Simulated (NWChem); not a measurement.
System: C₃H₅F; SMILES FC1CC1

Program: NWChem. Pople sets run with spherical d functions. Geometry: optimised at PBE-D3(BJ)/def2-SVP.

**Question.** Among these, which level gives the highest value of “orbital gap (eV)”?
A) TPSS/6-311G**
B) TPSS/STO-3G
C) TPSS/3-21G
D) TPSS/6-31G*

**Answer.** B, TPSS/STO-3G. Values: TPSS/6-311G** 7.53; TPSS/6-31G* 8.07; TPSS/3-21G 8.31; TPSS/STO-3G 9.59
